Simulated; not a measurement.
# CuRu: a trial structure relaxed

Where does this trial cell of CuRu go when cell and atoms are let free?

Program: an electronic-structure code. Level of theory: DFT PBE, scalar-relativistic, plane waves, PAW. These are calculated values, not measurements.

1 further run of the same task is left out (it didn't finish).

## Step 1: The structure to begin with

The structure is cubic, space group Fm-3m (No. 225). Conventional cell: a = 4.391 Å, b = 4.391 Å, c = 4.391 Å, α = 90.00°, β = 90.00°, γ = 90.00°. Cu (site symmetry m-3m) has 6 Ru at 2.20 Å as nearest neighbours. Ru (site symmetry m-3m) is surrounded by 6 Cu at 2.20 Å.

Coordinates:

```cif
data_structure
_symmetry_space_group_name_H-M 'Fm-3m'
_symmetry_Int_Tables_number 225
_cell_length_a 4.3910
_cell_length_b 4.3910
_cell_length_c 4.3910
_cell_angle_alpha 90.000
_cell_angle_beta 90.000
_cell_angle_gamma 90.000
_cell_volume 84.66
loop_
_atom_site_label
_atom_site_type_symbol
_atom_site_symmetry_multiplicity
_atom_site_Wyckoff_symbol
_atom_site_fract_x
_atom_site_fract_y
_atom_site_fract_z
_atom_site_occupancy
Cu1 Cu 4 a 0.00000 0.00000 0.00000 1
Ru1 Ru 4 b 0.50000 0.00000 0.00000 1
```

Recipe of the guess: species swapped into a database cell of TaC (Fm-3m, No. 225), with Cu on the Ta sites and Ru on the C sites. Lengths come from tabulated atomic sizes and are only a guess.

## Step 2: Probe: one point on a coarse mesh

input.yaml

```yaml
crystal:
  lattice:
    - [0.0, 2.19551943, 2.19551943]
    - [2.19551943, 0.0, 2.19551943]
    - [2.19551943, 2.19551943, 0.0]
  atoms:
    - { symbol: Cu, position: [0.0, 0.0, 0.0] }
    - { symbol: Ru, position: [0.5, 0.5, 0.5] }
basis:
  ecutwfc: 420
kpoints:
  mp_grid: { grid: [6, 6, 6] }
hamiltonian:
  xc: pbe
scf:
  occupations: { method: gaussian, width: 0.1 }
  lower_state_search: "off"
output:
  forces: true
  stress: true
  eigenvalues: true
```

The run is started by

```sh
> dft run input.yaml --threads 1 --pin off --max-ram 2560MiB --backend cpu --events-out ev --progress --plain --runs-dir out
```

The program printed (excerpt; [...] marks lines left out):

```text
Warning: RAYON_NUM_THREADS=1 ignored (pool sized by the plan → 1); use --threads N
[...]
Pseudopotentials: kind: paw
Pseudopotential: Cu, paw, valence charge 19, recommended cutoff 420 eV (normal), Cu.paw
Pseudopotential: Ru, paw, valence charge 16, recommended cutoff 420 eV (normal), Ru.paw
Functional definition: PBE
[...]
Crystal: 2 atoms, lattice volume = 21.166 Å³
Basis set: ecut = 420 eV, 411 PW (Γ), exchange–correlation on 48×48×48 points (8 copies of the dense FFT grid, shifted against one another)
Bands: 22, of which v1, the nominal top of the filled ones, is band 18 counted from 1 (17 counted from 0)
Symmetry: 48 space group operations
Space group: Fm-3m (ITA 225), of the structure as read, at distance tolerance 2.8e-5 Å
k-points: 16 of 216
[...]
SCF iter   1: F=—  HF=-12499.188643 eV  |F-HF|=—  |Δ(HF+E_count)|=         —  Δρ=1.51e-2  dr2=2.87e-2  ethr=1.77e-3  ⟨swp⟩=4.7  Hψ=1364  notcnv=0
[...]
SCF iter   7: F=-12499.182023 eV  HF=-12499.182023 eV  |F-HF|=1.14e-9  |Δ(HF+E_count)|=   1.03e-7  Δρ=8.77e-6  dr2=7.96e-9  ethr=2.86e-10  ⟨swp⟩=4.9  Hψ=1350  notcnv=0
[...]
SCF converged after 7 iterations
Free energy (F): -12499.182023 eV
[...]
E sigma→0 (E₀):  -12499.169076 eV
Entropy (-TS):   -0.025894 eV (-12.947 meV/atom)
Fermi energy:    25.055852 eV
[...]
--- Forces (eV/Å), atoms counted from 1 ---
  atom   1  Cu    -0.00000000     0.00000000     0.00000000
  atom   2  Ru     0.00000000    -0.00000000     0.00000000
[...]
--- Stress (GPa, compression-positive) ---
      119.758313       0.000000      -0.000000
       -0.000000     119.758313       0.000000
       -0.000000      -0.000000     119.758313
  P = ⅓ Tr σ = 119.7583 GPa (1197.583 kbar)
--- Band table (eV; the first three rows and the last of 16) ---
  k-point 0: bands = ["-88.4915", "-47.4394", "-45.8889", "-45.8889", "-45.8889", "-17.4321", "-17.4321", "-17.4321", "15.5973", "18.5300", "18.5300", "19.0439", "19.0439", "19.0439", "25.2649", "25.2649", "25.2649", "27.2055", "27.2055", "36.1428", "37.9627", "37.9627"]
[...]
```

Run time: 0.61 s. Hardware: 1 thread of Intel Xeon 6975P-C (Granite Rapids), shared host; peak memory 0.32 GiB.

Read-out: pressure 119.8 GPa, largest force 0.00 eV/Å, gap on this mesh none (metal). A cheap, loose relaxation comes first.

## Step 3: Rough relaxation on the coarse mesh

input.yaml: that of step 2 with these lines changed.

```diff
@@ -21 +21,6 @@
   eigenvalues: true
+relax:
+  adjacent_minimum: "off"
+  f_tol: 0.04
+  max_steps: 70
+  cell: { stress_tol: 0.4 }
```

The run is started by

```sh
> dft run input.yaml --threads 1 --pin off --max-ram 2560MiB --backend cpu --events-out ev --progress --plain --runs-dir out
```

The program printed:

```text
Warning: RAYON_NUM_THREADS=1 ignored (pool sized by the plan → 1); use --threads N
Engine: dft, x86_64-unknown-linux-gnu
[... 4 set-up lines as earlier in the session ...]
  parameter kappa = 0.804
  parameter beta = 0.06672455060314922
  exchange = pbe_x(kappa = kappa, mu = beta*pi^2/3)
  correlation = pbe_c(beta = beta)
Crystal: 2 atoms, lattice volume = 21.166 Å³
Basis set: ecut = 420 eV, 411 PW (Γ), exchange–correlation on 48×48×48 points (8 copies of the dense FFT grid, shifted against one another)
Bands: 22, of which v1, the nominal top of the filled ones, is band 18 counted from 1 (17 counted from 0)
[... 2 set-up lines as earlier in the session ...]
k-points: 16 of 216
Non-local potential: Cu, projectors of the file, l = 0: 3, l = 1: 2, l = 2: 3, l = 3: 1
Non-local potential: Ru, projectors of the file, l = 0: 3, l = 1: 2, l = 2: 2, l = 3: 1
PAW form: soft (Blöchl's): semilocal exchange-correlation on the pseudo side does not see the compensation charge
PAW one-centre angular grid: Cu, 590 points (default); XC on 64 Gauss nodes
PAW one-centre angular grid: Ru, 590 points (default); XC on 64 Gauss nodes
Initial density: superposition of atomic densities (neutral atoms: chi_scale 0, normalization atom), corrected by the library's trained network
Initial wavefunctions: pseudopotential atomic-orbital guess
Functional: x = pbe(κ = 0.804, μ = 0.2195149727645171), c = pbe(β = 0.06672455060314922)
SCF iter   1: F=—  HF=-12499.188649 eV  |F-HF|=—  |Δ(HF+E_count)|=         —  Δρ=1.51e-2  dr2=2.87e-2  ethr=1.77e-3  ⟨swp⟩=4.7  Hψ=1364  notcnv=0
preconditioner: auto → Kerker (q_TF=auto, 2.967 Å⁻¹)  [metal: Δε(μ)=0.064 eV  Ē_g=10.516 eV  σ=0.100 eV  W_gap=0.33  n_scr=14 (ndim 8)  ℏωp=35.2 eV  f_vac=0.000  D(μ)=5.43/eV (n_scr^D=112)]
SCF iter   2: F=—  HF=-12499.183019 eV  |F-HF|=—  |Δ(HF+E_count)|=   5.63e-3  Δρ=4.89e-3  dr2=2.28e-3  ethr=8.21e-5  ⟨swp⟩=1.5  Hψ=508  notcnv=0
SCF iter   3: F=—  HF=-12499.182018 eV  |F-HF|=—  |Δ(HF+E_count)|=   1.00e-3  Δρ=2.60e-3  dr2=9.78e-4  ethr=6.53e-6  ⟨swp⟩=2.1  Hψ=577  notcnv=0
SCF iter   4: F=—  HF=-12499.181991 eV  |F-HF|=—  |Δ(HF+E_count)|=   2.73e-5  Δρ=6.78e-4  dr2=4.44e-5  ethr=2.80e-6  ⟨swp⟩=2.2  Hψ=436  notcnv=0  defer=1
SCF iter   5: F=—  HF=-12499.182020 eV  |F-HF|=—  |Δ(HF+E_count)|=   2.91e-5  Δρ=2.03e-4  dr2=6.74e-6  ethr=1.27e-7  ⟨swp⟩=2.0  Hψ=622  notcnv=0  defer=1
SCF iter   6: F=—  HF=-12499.182023 eV  |F-HF|=—  |Δ(HF+E_count)|=   2.30e-6  Δρ=4.69e-5  dr2=3.43e-7  ethr=1.93e-8  ⟨swp⟩=2.1  Hψ=479  notcnv=0  defer=1
SCF iter   7: F=-12499.182023 eV  HF=-12499.182023 eV  |F-HF|=1.05e-9  |Δ(HF+E_count)|=   1.02e-7  Δρ=8.74e-6  dr2=7.95e-9  ethr=2.86e-10  ⟨swp⟩=4.9  Hψ=1358  notcnv=0
SCF 1 converged in 7 iterations: F = -12499.182023 eV  dr2 = 7.95e-9
relax step   1: F+E_penalty+E_count = -12499.18202264 eV  Δ(F+E_penalty+E_count) = +0.000e0 eV  max|allowed force component| = 1.651e-28 eV/Å  Δτ_max = 0.0000 Å  P = +119.758 GPa  Ω = 21.166 Å³  (7 SCF iters, dr2 threshold 1.00e-7 eV, accepted)
Crystal: 2 atoms, lattice volume = 24.415 Å³
Basis set: ecut = 420 eV, 531 PW (Γ), exchange–correlation on 48×48×48 points (8 copies of the dense FFT grid, shifted against one another)
Initial density: handed on by an earlier stage of this run
Initial wavefunctions: those handed on with the density
iter 1 solved again at ethr=1.02e-3 eV; its pass at ethr=3.10e-3 eV (dr2=3.58e-1 eV) is discarded
SCF iter   1: F=—  HF=-12500.848141 eV  |F-HF|=—  |Δ(HF+E_count)|=         —  Δρ=4.16e-2  dr2=3.58e-1  ethr=1.02e-3  ⟨swp⟩=1.0  Hψ=2139  notcnv=0
preconditioner: auto → Kerker (q_TF=auto, 2.897 Å⁻¹)  [metal: Δε(μ)=0.063 eV  Ē_g=9.268 eV  σ=0.100 eV  W_gap=0.34  n_scr=14 (ndim 8)  ℏωp=32.8 eV  f_vac=0.000  D(μ)=3.99/eV (n_scr^D=58)]
SCF iter   2: F=—  HF=-12500.808361 eV  |F-HF|=—  |Δ(HF+E_count)|=   3.98e-2  Δρ=7.94e-3  dr2=1.73e-2  ethr=1.02e-3  ⟨swp⟩=2.0  Hψ=425  notcnv=0
SCF iter   3: F=—  HF=-12500.802636 eV  |F-HF|=—  |Δ(HF+E_count)|=   5.73e-3  Δρ=4.73e-3  dr2=6.31e-3  ethr=4.94e-5  ⟨swp⟩=2.0  Hψ=639  notcnv=0
SCF iter   4: F=—  HF=-12500.803186 eV  |F-HF|=—  |Δ(HF+E_count)|=   5.51e-4  Δρ=2.68e-3  dr2=8.41e-4  ethr=1.80e-5  ⟨swp⟩=2.0  Hψ=471  notcnv=0
SCF iter   5: F=—  HF=-12500.803706 eV  |F-HF|=—  |Δ(HF+E_count)|=   5.20e-4  Δρ=7.92e-4  dr2=1.87e-4  ethr=2.40e-6  ⟨swp⟩=2.0  Hψ=557  notcnv=0
SCF iter   6: F=—  HF=-12500.803675 eV  |F-HF|=—  |Δ(HF+E_count)|=   3.13e-5  Δρ=1.51e-4  dr2=6.45e-6  ethr=5.33e-7  ⟨swp⟩=1.1  Hψ=350  notcnv=0
SCF iter   7: F=—  HF=-12500.803673 eV  |F-HF|=—  |Δ(HF+E_count)|=   1.23e-6  Δρ=6.64e-5  dr2=7.96e-7  ethr=1.84e-8  ⟨swp⟩=2.4  Hψ=504  notcnv=0
SCF iter   8: F=-12500.803673 eV  HF=-12500.803673 eV  |F-HF|=2.00e-8  |Δ(HF+E_count)|=   2.91e-7  Δρ=1.21e-5  dr2=2.00e-8  ethr=5.71e-10  ⟨swp⟩=5.9  Hψ=1569  notcnv=0
SCF 2 converged in 8 iterations: F = -12500.803673 eV  dr2 = 2.00e-8
relax step   2: F+E_penalty+E_count = -12500.80367309 eV  Δ(F+E_penalty+E_count) = -1.622e0 eV  max|allowed force component| = 4.352e-29 eV/Å  Δτ_max = 0.0000 Å  P = +48.455 GPa  Ω = 24.415 Å³  energy of the carried Pulay correction = -3.044e-3 eV  (8 SCF iters, dr2 threshold 2.00e-7 eV, accepted)
Crystal: 2 atoms, lattice volume = 27.248 Å³
iter 1 solved again at ethr=6.10e-4 eV; its pass at ethr=3.10e-3 eV (dr2=2.14e-1 eV) is discarded
SCF iter   1: F=—  HF=-12501.359831 eV  |F-HF|=—  |Δ(HF+E_count)|=         —  Δρ=3.21e-2  dr2=2.15e-1  ethr=6.10e-4  ⟨swp⟩=1.0  Hψ=2124  notcnv=0
preconditioner: auto → Kerker (q_TF=auto, 2.845 Å⁻¹)  [metal: Δε(μ)=0.046 eV  Ē_g=8.312 eV  σ=0.100 eV  W_gap=0.25  n_scr=14 (ndim 8)  ℏωp=31.0 eV  f_vac=0.000  D(μ)=5.19/eV (n_scr^D=88)]
SCF iter   2: F=—  HF=-12501.334311 eV  |F-HF|=—  |Δ(HF+E_count)|=   2.55e-2  Δρ=7.13e-3  dr2=1.42e-2  ethr=6.10e-4  ⟨swp⟩=2.0  Hψ=421  notcnv=0
SCF iter   3: F=—  HF=-12501.330057 eV  |F-HF|=—  |Δ(HF+E_count)|=   4.25e-3  Δρ=3.07e-3  dr2=2.75e-3  ethr=4.05e-5  ⟨swp⟩=2.0  Hψ=553  notcnv=0
SCF iter   4: F=—  HF=-12501.330072 eV  |F-HF|=—  |Δ(HF+E_count)|=   1.48e-5  Δρ=1.50e-3  dr2=3.81e-4  ethr=7.85e-6  ⟨swp⟩=2.0  Hψ=485  notcnv=0
SCF iter   5: F=—  HF=-12501.330256 eV  |F-HF|=—  |Δ(HF+E_count)|=   1.84e-4  Δρ=5.65e-4  dr2=4.02e-5  ethr=1.09e-6  ⟨swp⟩=2.1  Hψ=542  notcnv=0
SCF iter   6: F=—  HF=-12501.330258 eV  |F-HF|=—  |Δ(HF+E_count)|=   2.48e-6  Δρ=1.94e-4  dr2=8.66e-6  ethr=1.15e-7  ⟨swp⟩=2.0  Hψ=585  notcnv=0
SCF iter   7: F=—  HF=-12501.330258 eV  |F-HF|=—  |Δ(HF+E_count)|=   5.29e-7  Δρ=3.33e-5  dr2=3.20e-7  ethr=2.47e-8  ⟨swp⟩=1.0  Hψ=349  notcnv=0
SCF iter   8: F=-12501.330258 eV  HF=-12501.330258 eV  |F-HF|=4.86e-8  |Δ(HF+E_count)|=   4.55e-8  Δρ=1.73e-5  dr2=5.60e-8  ethr=5.71e-10  ⟨swp⟩=5.1  Hψ=1446  notcnv=0
SCF 3 converged in 8 iterations: F = -12501.330258 eV  dr2 = 5.60e-8
relax step   3: F+E_penalty+E_count = -12501.33025774 eV  Δ(F+E_penalty+E_count) = -5.266e-1 eV  max|allowed force component| = 1.561e-29 eV/Å  Δτ_max = 0.0000 Å  P = +14.205 GPa  Ω = 27.248 Å³  energy of the carried Pulay correction = -5.369e-3 eV  (8 SCF iters, dr2 threshold 2.00e-7 eV, accepted)
[... 12 lines left out ...]
relax step   4: F+E_penalty+E_count = -12501.39424901 eV  Δ(F+E_penalty+E_count) = -6.399e-2 eV  max|allowed force component| = 2.603e-29 eV/Å  Δτ_max = 0.0000 Å  P = -3.915 GPa  Ω = 29.483 Å³  energy of the carried Pulay correction = -7.022e-3 eV  (7 SCF iters, dr2 threshold 2.00e-7 eV, accepted)
[... 11 lines left out ...]
relax step   5: F+E_penalty+E_count = -12501.40128115 eV  Δ(F+E_penalty+E_count) = -7.032e-3 eV  max|allowed force component| = 2.541e-29 eV/Å  Δτ_max = 0.0000 Å  P = +0.265 GPa  Ω = 28.909 Å³  energy of the carried Pulay correction = -6.611e-3 eV  (6 SCF iters, dr2 threshold 2.00e-7 eV, accepted)
[... 12 lines left out ...]
relax step   6: F+E_penalty+E_count = -12501.44545064 eV  Δ(F+E_penalty+E_count) = -4.417e-2 eV  max|allowed force component| = 1.877e-29 eV/Å  Δτ_max = 0.0000 Å  P = +3.630 GPa  Ω = 28.909 Å³  stress off target by 3.63e0 GPa  SCF on the basis re-selected at this cell (its energy is not comparable with the rows above)  (8 SCF iters)
[... 11 lines left out ...]
relax step   7: F+E_penalty+E_count = -12501.45183582 eV  Δ(F+E_penalty+E_count) = -6.385e-3 eV  max|allowed force component| = 1.146e-28 eV/Å  Δτ_max = 0.0000 Å  P = +0.810 GPa  Ω = 29.395 Å³  energy of the carried Pulay correction = -2.768e-4 eV  (6 SCF iters, dr2 threshold 2.00e-7 eV, accepted)
[... 11 lines left out ...]
relax step   8: F+E_penalty+E_count = -12501.45212087 eV  Δ(F+E_penalty+E_count) = -2.851e-4 eV  max|allowed force component| = 2.196e-29 eV/Å  Δτ_max = 0.0000 Å  P = +0.097 GPa  Ω = 29.526 Å³  energy of the carried Pulay correction = -3.603e-4 eV  (6 SCF iters, dr2 threshold 2.00e-7 eV, accepted)
iter 1 solved again at ethr=2.08e-8 eV; its pass at ethr=3.10e-3 eV (dr2=7.27e-6 eV) is discarded
SCF iter   1: F=—  HF=-12501.452281 eV  |F-HF|=—  |Δ(HF+E_count)|=         —  Δρ=3.34e-4  dr2=7.81e-7  ethr=2.08e-8  ⟨swp⟩=3.0  Hψ=2436  notcnv=0
preconditioner: auto → Kerker (q_TF=auto, 2.807 Å⁻¹)  [metal: Δε(μ)=0.018 eV  Ē_g=7.577 eV  σ=0.100 eV  W_gap=0.10  n_scr=14 (ndim 8)  ℏωp=29.8 eV  f_vac=0.000  D(μ)=7.05/eV (n_scr^D=136)]
SCF iter   2: F=—  HF=-12501.452368 eV  |F-HF|=—  |Δ(HF+E_count)|=   8.71e-5  Δρ=1.71e-4  dr2=2.80e-7  ethr=2.23e-9  ⟨swp⟩=1.0  Hψ=352  notcnv=0
SCF iter   3: F=—  HF=-12501.452399 eV  |F-HF|=—  |Δ(HF+E_count)|=   3.09e-5  Δρ=1.61e-5  dr2=1.97e-8  ethr=8.00e-10  ⟨swp⟩=1.0  Hψ=352  notcnv=0
iter 4 did not close the SCF: its close was put off for the readings that it lacked (scf_convergence_deferred on its scf_iter line)
SCF iter   4: F=-12501.452399 eV  HF=-12501.452399 eV  |F-HF|=8.89e-10  |Δ(HF+E_count)|=   1.21e-7  Δρ=1.93e-6  dr2=6.82e-10  ethr=5.62e-11  ⟨swp⟩=2.1  Hψ=503  notcnv=0
iter 5 did not close the SCF: its close was put off for the readings that it lacked (scf_convergence_deferred on its scf_iter line)
SCF iter   5: F=-12501.452399 eV  HF=-12501.452399 eV  |F-HF|=5.18e-10  |Δ(HF+E_count)|=   1.22e-9  Δρ=1.33e-6  dr2=1.90e-10  ethr=1.95e-12  ⟨swp⟩=2.0  Hψ=560  notcnv=0
SCF iter   6: F=-12501.452399 eV  HF=-12501.452399 eV  |F-HF|=2.55e-11  |Δ(HF+E_count)|=  5.42e-10  Δρ=3.31e-7  dr2=2.02e-11  ethr=1.00e-12  ⟨swp⟩=2.0  Hψ=1000  notcnv=0
SCF 9 converged in 6 iterations: F = -12501.452399 eV  dr2 = 2.02e-11
relax step   9: F+E_penalty+E_count = -12501.45239902 eV  Δ(F+E_penalty+E_count) = -2.781e-4 eV  max|allowed force component| = 1.900e-29 eV/Å  Δτ_max = 0.0000 Å  P = +0.063 GPa  Ω = 29.526 Å³  stress off target by 6.31e-2 GPa  SCF on the basis re-selected at this cell (its energy is not comparable with the rows above)  (6 SCF iters)
basis re-selected at this cell: Δ(F+E_penalty+E_count) = -2.781e-4 eV, ΔP = -0.034 GPa vs the last step (what re-selecting the basis moved, of the pressure what is left beyond the Pulay correction that the steps carried, after the strain that the cell walked since its last selection, with what the two solves' SCF thresholds leave and, on support functions, any second-order correction that the steps lacked; it is no measure of the basis error at this ecutwfc). This SCF's stress stands 6.31e-2 GPa from its target on what of the cell is left free (relax.cell.stress_tol is 4.00e-1 GPa) and its largest allowed force component is 1.90e-29 eV/Å (relax.f_tol is 4.00e-2 eV/Å): within both
SCF converged after 6 iterations
Free energy (F): -12501.452399 eV
Harris-Foulkes:  -12501.452399 eV  (|F-HF|=2.55e-11)
Internal energy: -12501.417159 eV  (E = F + TS)
E sigma→0 (E₀):  -12501.434779 eV
Entropy (-TS):   -0.035240 eV (-17.620 meV/atom)
Fermi energy:    16.425997 eV
--- Per-component energies (eV) ---
  E_band       = -512.754265
  E_kinetic    = 812.673116
  E_local      = -6009.848640  (includes V_loc(G=0)·N_el)
  E_nonlocal   = 732.329820
  E_hartree    = 2486.224521
  E_xc         = -278.247140
  E_vxc        = -352.236029  (∫ρ·V_xc dr)
  E_paw        = -5121.001857  (= ΣΔE_a)
  E_vpaw       = -668.121707  (= ΣTr[D̂ρ^β])
  E_aug_tail   = 0.000111  (compensation charges beyond the density's cutoff)
  E_ewald      = -5123.547091
  E_smearing   = -0.035240  (= −TS)
  E_closure    = 0.000000  (closes the sum)
  Σ components = -12501.452399   (vs F -12501.452399, Δ=0.00e0)
--- Forces (eV/Å), atoms counted from 1 ---
  atom   1  Cu     0.00000000     0.00000000     0.00000000
  atom   2  Ru     0.00000000    -0.00000000     0.00000000
  max |Σ_I F_I| component: 3.77e-29 eV/Å
--- Stress (GPa, compression-positive) ---
        0.063089      -0.000000      -0.000000
       -0.000000       0.063089      -0.000000
       -0.000000      -0.000000       0.063089
  P = ⅓ Tr σ = 0.0631 GPa (0.631 kbar)
--- Band table (eV; the first three rows and the last of 16) ---
  k-point 0: bands = ["-96.0190", "-55.7040", "-53.3865", "-53.3865", "-53.3865", "-25.6802", "-25.6802", "-25.6802", "9.1603", "12.2111", "12.2111", "12.6690", "12.6690", "12.6690", "16.4949", "16.4949", "16.4949", "17.6539", "17.6539", "26.9689", "26.9689", "26.9689"]
  k-point 1: bands = ["-96.0190", "-55.7038", "-53.3866", "-53.3866", "-53.3857", "-25.6986", "-25.6838", "-25.6838", "9.7592", "12.4265", "12.4265", "12.6808", "12.9083", "12.9083", "16.1829", "16.3362", "16.3362", "17.1004", "17.1004", "24.6974", "27.7058", "27.7058"]
  k-point 2: bands = ["-96.0190", "-55.7034", "-53.3867", "-53.3867", "-53.3840", "-25.7353", "-25.6910", "-25.6910", "11.3194", "12.7771", "13.0388", "13.0388", "13.4820", "13.4820", "15.4388", "15.4388", "15.5803", "16.4685", "16.4685", "20.8351", "28.3831", "28.9188"]
  k-point 15: bands = ["-96.0189", "-55.6982", "-53.3883", "-53.3877", "-53.3860", "-25.7354", "-25.7164", "-25.7101", "12.1859", "12.3529", "13.0102", "13.3459", "13.4099", "14.1728", "15.5076", "15.9711", "16.0027", "16.6202", "18.5257", "20.6545", "21.2310", "22.1386"]
--- Relaxed structure (7 steps of the walk, 7 accepted, 2 SCFs on fresh bases) ---
  F+E_penalty+E_count = -12501.45239902 eV   max|allowed force component| = 1.900e-29 eV/Å   (the final SCF, on the basis selected at the relaxed cell)
  cell:  # Å, volume = 29.5256 Å³
    - [6.815060188005361e-34, 2.453142970990997, 2.453142970990997]
    - [2.453142970990997, 1.741980304345429e-33, 2.453142970990997]
    - [2.453142970990997, 2.453142970990997, 7.292751222081814e-34]
  atoms:
    - { symbol: Cu, position: [-4.678449313502896e-34, 5.263255477690712e-34, 4.093643149315014e-34] }
    - { symbol: Ru, position: [0.5, 0.5, 0.5] }
```

Wall time 4.4 s (1 thread of Intel Xeon 6975P-C (Granite Rapids), shared host); peak memory 0.34 GiB.

Step by step:

| step | energy from step 1 (eV/cell) | largest force component (eV/Å) | pressure (GPa) | volume (Å³) |
| --- | --- | --- | --- | --- |
| 1 | 0.0000 | 0.0000 | 119.76 | 21.17 |
| 2 | -1.6217 | 0.0000 | 48.46 | 24.42 |
| 3 | -2.1482 | 0.0000 | 14.21 | 27.25 |
| 4 | -2.2122 | 0.0000 | -3.91 | 29.48 |
| 5 | -2.2193 | 0.0000 | 0.26 | 28.91 |
| 6 | -2.2634 | 0.0000 | 3.63 | 28.91 |
| 7 | -2.2698 | 0.0000 | 0.81 | 29.39 |
| 8 | -2.2701 | 0.0000 | 0.10 | 29.53 |
| 9 | -2.2704 | 0.0000 | 0.06 | 29.53 |

Step 1 is the start. Steps 6, 9 each repeat the geometry before them on a plane-wave basis chosen anew, so the energy can jump there without any move.

Lengths and angles in the start's conventional setting:

|  | before | after | change |
| --- | --- | --- | --- |
| a (Å) | 4.391 | 4.906 | +11.7 % |
| b (Å) | 4.391 | 4.906 | +11.7 % |
| c (Å) | 4.391 | 4.906 | +11.7 % |
| volume (Å³/atom) | 10.58 | 14.76 | +39.5 % |
| shortest distance (Å) | 2.196 | 2.453 | +11.7 % |
| space group (0.01 Å) | Fm-3m | Fm-3m | same |

The run keeps the 48 symmetry operations of the start, so it could not have lowered the symmetry.

## Step 4: Spin check on a coarse mesh

input.yaml

```yaml
crystal:
  lattice:
    - [0.0, 2.453142971, 2.453142971]
    - [2.453142971, 0.0, 2.453142971]
    - [2.453142971, 2.453142971, 0.0]
  atoms:
    - { symbol: Cu, position: [0.0, 0.0, 0.0] }
    - { symbol: Ru, position: [0.5, 0.5, 0.5], spin: 1.0 }
basis:
  ecutwfc: 420
kpoints:
  mp_grid: { grid: [6, 6, 6] }
hamiltonian:
  xc: pbe
scf:
  occupations: { method: gaussian, width: 0.1 }
  lower_state_search: "off"
output:
  forces: true
  stress: true
  eigenvalues: true
  populations: true
magnetization:
  spin_polarized: true
```

The run is started by

```sh
> dft run input.yaml --threads 1 --pin off --max-ram 2560MiB --backend cpu --events-out ev --progress --plain --runs-dir out
```

The program printed (excerpt; [...] marks lines left out):

```text
[...]
SCF converged after 17 iterations
Magnetization: 1.0578 μB (18.0289 up, 16.9711 down)
Absolute magnetization: 1.2007 μB (∫|ρ↑−ρ↓|, with the PAW one-centre terms)
Spin contamination: 0.0330 ħ² per cell (⟨S²⟩ above its minimum at these occupations)
Per-site moments (μB) at R_I (Å): [(0.04811853922316802, 1.0119214755375001), (0.9444524165099152, 1.0119214755375001)]
Free energy (F): -12501.522644 eV
[...]
E sigma→0 (E₀):  -12501.514245 eV
Entropy (-TS):   -0.016798 eV (-8.399 meV/atom)
Fermi energy:    16.659320 eV
[...]
--- Forces (eV/Å), atoms counted from 1 ---
  atom   1  Cu    -0.00000000     0.00000000     0.00000000
  atom   2  Ru     0.00000000    -0.00000000    -0.00000000
[...]
--- Stress (GPa, compression-positive) ---
        1.477498       0.000000       0.000000
       -0.000000       1.477498      -0.000000
        0.000000       0.000000       1.477498
  P = ⅓ Tr σ = 1.4775 GPa (14.775 kbar)
--- Band table (eV; the first three rows and the last of 32) ---
  k-point 0 ↑: bands = ["-96.0889", "-56.0656", "-53.4526", "-53.4526", "-53.4526", "-26.0642", "-26.0642", "-26.0642", "9.1432", "12.1319", "12.1319", "12.5038", "12.5038", "12.5038", "16.1811", "16.1811", "16.1811", "17.4835", "17.4835", "26.9812", "26.9812", "26.9812"]
[...]
--- Löwdin populations: 2 sites ---
  site symbol       q [e]    m [muB]
     0     Cu     18.5286     0.0389
     1     Ru     16.2261     1.0628
  spilling = 0.007007 (of n_electrons = 35.000000)
```

It took 1.6 s on 1 thread of Intel Xeon 6975P-C (Granite Rapids), shared host; peak memory 0.33 GiB.

Site by site:

```csv
atom,moment in the atom's sphere (μB),Löwdin electrons
Cu1,0.05,18.53
Ru2,0.94,16.23
```

The Löwdin counts miss 0.25 of the 35 electrons, which the atomic orbitals do not span, so they are no charges.

The same cell is solved with trial moments on Ru. The largest site moment that stays is 0.94 μB and the cell's total 1.06 μB. The workflow keeps spin only above 0.25 μB on a site, so spin is kept from here on.

(Continued in part 2 of 2.)
